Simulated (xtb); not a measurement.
**C2H5GaS (SMILES C[CH]1[S][GaH]1) at 3 levels**

Aim: a comparison of 3 runs (GFN-FF, GFN2-xTB, GFN1-xTB) of C2H5GaS. 

The results are computed with xtb 6.7.1.

3 further runs of the same task are left out: 1 for a known fault of the program, 2 set aside as unsound or not needed.

**1. The system as given**

The species is C2H5GaS (9 atoms), meant as a singlet with charge 0. As SMILES, `C[CH]1[S][GaH]1`. The coordinates come from a PBE0-D4/def2-TZVP relaxation.

Bond lengths: C1–C2 1.505 Å, C2–S3 1.891 Å, C2–Ga4 1.940 Å, S3–Ga4 2.169 Å, C1–H5 1.094 Å, C1–H6 1.092 Å, C1–H7 1.096 Å, C2–H8 1.088 Å, Ga4–H9 1.533 Å. Some angles: C1–C2–S3 115.4°, C1–C2–Ga4 124.6°, S3–C2–Ga4 69.0°, C2–S3–Ga4 56.6°, C2–Ga4–S3 54.5°, C1–C2–H8 113.0°, S3–C2–H8 109.8°, Ga4–C2–H8 116.3°, C2–C1–H5 110.5°, C2–C1–H6 112.1°.

**2. Energy and forces at GFN-FF (run 1)**

input.inp reads:

```
$chrg 0
$spin 0
$end
```

start.xyz reads:

```xyz
9
start
C      0.39270000     0.60720000    -1.01380000
C      0.06800000    -0.54160000    -0.09800000
S      1.16770000    -0.69380000     1.43280000
Ga    -0.97810000    -0.39080000     1.52880000
H     -0.35260000     0.68360000    -1.81150000
H      0.42080000     1.56060000    -0.48220000
H      1.37320000     0.46640000    -1.48230000
H      0.02090000    -1.49760000    -0.61490000
H     -2.11270000    -0.19390000     2.54110000
```

Run with:

```console
$ xtb start.xyz --input input.inp --gfnff --grad -P 1 | tee out.txt
```

The log of the run:

```text
* xtb version 6.7.1
[...]
         ::                     SUMMARY                     ::
         :::::::::::::::::::::::::::::::::::::::::::::::::::::
         :: total energy              -1.162332375468 Eh    ::
         :: gradient norm              0.106009850428 Eh/a0 ::
         ::.................................................::
         :: bond energy               -1.239852437090 Eh    ::
         :: angle energy               0.006412830515 Eh    ::
         :: torsion energy             0.029720873612 Eh    ::
         :: repulsion energy           0.050476864980 Eh    ::
         :: electrostat energy        -0.004863313270 Eh    ::
         :: dispersion energy         -0.004492252235 Eh    ::
         :: HB energy                  0.000000000000 Eh    ::
         :: XB energy                  0.000000000000 Eh    ::
         :: bonded atm energy          0.000265058020 Eh    ::
         :: external energy            0.000000000000 Eh    ::
         :: add. restraining           0.000000000000 Eh    ::
         :: total charge               0.000000000000 e     ::
[...]
molecular dipole:
                 x           y           z       tot (Debye)
 q only:       -0.324       0.152      -0.310       1.203
           -------------------------------------------------
          | TOTAL ENERGY               -1.162332375468 Eh   |
          | GRADIENT NORM               0.106009850428 Eh/α |
           -------------------------------------------------
########################################################################
[WARNING] Runtime exception occurred
-1- gfnff_setup: Could not read topology file.
########################################################################
[...]
```

Standard error:

```text
normal termination of xtb
```

Run time: 0.017 s. Hardware: 1 thread of Intel Xeon 6975P-C (Granite Rapids), shared host.

**3. Energy and gradient at GFN2-xTB (run 2)**

start.xyz: that of step 2 with these lines changed.

```diff
@@ -1,3 +1,3 @@
 9
-start
+
 C      0.39270000     0.60720000    -1.01380000
```

Run with:

```console
$ xtb start.xyz --grad --gfn2 --uhf 0 --json --parallel 1 | tee out.txt
```

The log of the run:

```text
* xtb version 6.7.1
[...]
          :  # basis functions                  33          :
[...]
          :  # electrons                        22          :
[...]
          :  Hamiltonian                  GFN2-xTB          :
[...]
          :  net charge                          0          :
          :  unpaired electrons                  0          :
[...]
   *** convergence criteria satisfied after 12 iterations ***
[...]
         ::                     SUMMARY                     ::
         :::::::::::::::::::::::::::::::::::::::::::::::::::::
         :: total energy             -11.212133643567 Eh    ::
         :: gradient norm              0.041838739074 Eh/a0 ::
         :: HOMO-LUMO gap              2.210689058304 eV    ::
         ::.................................................::
         :: SCC energy               -11.319470793924 Eh    ::
         :: -> isotropic ES            0.018863336291 Eh    ::
         :: -> anisotropic ES          0.001537891119 Eh    ::
         :: -> anisotropic XC          0.006694526311 Eh    ::
         :: -> dispersion             -0.005379230198 Eh    ::
         :: repulsion energy           0.107337150356 Eh    ::
         :: add. restraining           0.000000000000 Eh    ::
         :: total charge              -0.000000000000 e     ::
         :::::::::::::::::::::::::::::::::::::::::::::::::::::
[...]
        11        2.0000           -0.3628952              -9.8749 (HOMO)
        12                         -0.2816539              -7.6642 (LUMO)
[...]
     #   Z          covCN         q      C6AA      α(0)
     1   6 C        3.766    -0.094    22.331     6.735
     2   6 C        3.729    -0.024    21.097     6.557
     3  16 S        1.836    -0.267   152.530    20.787
     4  31 Ga       2.652     0.151   214.909    32.875
     5   1 H        0.924     0.049     2.329     2.387
     6   1 H        0.924     0.054     2.274     2.358
     7   1 H        0.924     0.061     2.182     2.310
     8   1 H        0.925     0.062     2.175     2.306
     9   1 H        0.909     0.007     2.940     2.682
[...]
molecular dipole:
                 x           y           z       tot (Debye)
 q only:       -0.796       0.253      -0.530
   full:       -1.563       0.310      -0.511       4.254
molecular quadrupole (traceless):
[...]
          | TOTAL ENERGY              -11.212133643567 Eh   |
          | GRADIENT NORM               0.041838739074 Eh/α |
          | HOMO-LUMO GAP               2.210689058304 eV   |
           -------------------------------------------------
[...]
```

Standard error:

```text
normal termination of xtb
```

It took 0.029 s on 1 thread of Intel Xeon 6975P-C (Granite Rapids), shared host.

**4. Energy and forces at GFN1-xTB (run 3)**

coord reads:

```
$coord
      0.742095449141      1.147441702873     -1.915804345146  c
      0.128501376475     -1.023475669097     -0.185193160213  c
      2.206633195726     -1.311091985265      2.707599591364  s
     -1.848341122496     -0.738504969504      2.889013299328  ga
     -0.666317431543      1.291816778794     -3.423238874760  h
      0.795196753243      2.949106590091     -0.911225937295  h
      2.594971914336      0.881368264525     -2.801141034533  h
      0.039495276005     -2.830053844240     -1.161992594032  h
     -3.992424383497     -0.366417895565      4.801983055287  h
$end
```

Run with:

```console
$ xtb coord --gfn 1 --json --grad -P 1 | tee run.log
```

The log of the run:

```text
* xtb version 6.7.1
[...]
          :  # basis functions                  38          :
[...]
          :  # electrons                        22          :
[...]
          :  Hamiltonian                  GFN1-xTB          :
[...]
          :  net charge                          0          :
          :  unpaired electrons                  0          :
[...]
   *** convergence criteria satisfied after 10 iterations ***
[...]
         ::                     SUMMARY                     ::
         :::::::::::::::::::::::::::::::::::::::::::::::::::::
         :: total energy             -11.899827723908 Eh    ::
         :: gradient norm              0.036269703355 Eh/a0 ::
         :: HOMO-LUMO gap              4.446253370872 eV    ::
         ::.................................................::
         :: SCC energy               -12.010842487313 Eh    ::
         :: -> electrostatic           0.008842715675 Eh    ::
         :: repulsion energy           0.113952182084 Eh    ::
         :: dispersion energy         -0.002937418678 Eh    ::
         :: halogen bond corr.         0.000000000000 Eh    ::
         :: add. restraining           0.000000000000 Eh    ::
         :: total charge              -0.000000000000 e     ::
         :::::::::::::::::::::::::::::::::::::::::::::::::::::
[...]
        11        2.0000           -0.3667045              -9.9785 (HOMO)
        12                         -0.2033077              -5.5323 (LUMO)
[...]
     #   Z sym  total        # sym  WBO       # sym  WBO       # sym  WBO
 ---------------------------------------------------------------------------
     1   6 c    3.998 --     2 c    1.021     7 h    0.977     6 h    0.974
                             5 h    0.972
     2   6 c    3.910 --     1 c    1.021     8 h    0.959     3 s    0.926
                             4 ga   0.907
     3  16 s    2.327 --     4 ga   1.288     2 c    0.926
     4  31 ga   3.141 --     3 s    1.288     2 c    0.907     9 h    0.848
     5   1 h    1.010 --     1 c    0.972
     6   1 h    1.013 --     1 c    0.974
     7   1 h    1.005 --     1 c    0.977
     8   1 h    1.018 --     2 c    0.959
     9   1 h    0.996 --     4 ga   0.848
 ---------------------------------------------------------------------------
[...]
          | TOTAL ENERGY              -11.899827723908 Eh   |
          | GRADIENT NORM               0.036269703355 Eh/α |
          | HOMO-LUMO GAP               4.446253370872 eV   |
           -------------------------------------------------
[...]
```

Standard error:

```text
normal termination of xtb
```

It took 0.03 s on 1 thread of Intel Xeon 6975P-C (Granite Rapids), shared host.

**5. All runs side by side**

| run | level | energy (Eh) | dipole moment (D) | dispersion energy (kJ/mol) | largest force (eV/Å) | wall time |
| --- | --- | --- | --- | --- | --- | --- |
| 1 | GFN-FF | -1.162332 | 1.20 | -11.79 | 4.426 | 0.017 s |
| 2 | GFN2-xTB | -11.212134 | 4.25 | -14.12 | 1.439 | 0.029 s |
| 3 | GFN1-xTB | -11.899828 | 3.71 | -7.71 | 1.128 | 0.03 s |

**6. Outcome**

| quantity | value |
| --- | --- |
| run 3: total energy | -11.89983 Eh |
| run 3: dipole moment | 3.71 D |
| run 3: HOMO energy | -9.98 eV |
| run 3: LUMO energy | -5.53 eV |
| run 3: HOMO–LUMO gap | 4.45 eV |
| run 3: dispersion energy | -7.71 kJ/mol |
| run 3: largest force on an atom | 1.128 eV/Å |

The dipole moment (its size) runs from 1.20 D (GFN-FF) to 4.25 D (GFN2-xTB). Force-field and semi-empirical energies have zeros of their own, so their totals don't compare. All runs together took 0.076 s, the longest 0.03 s.
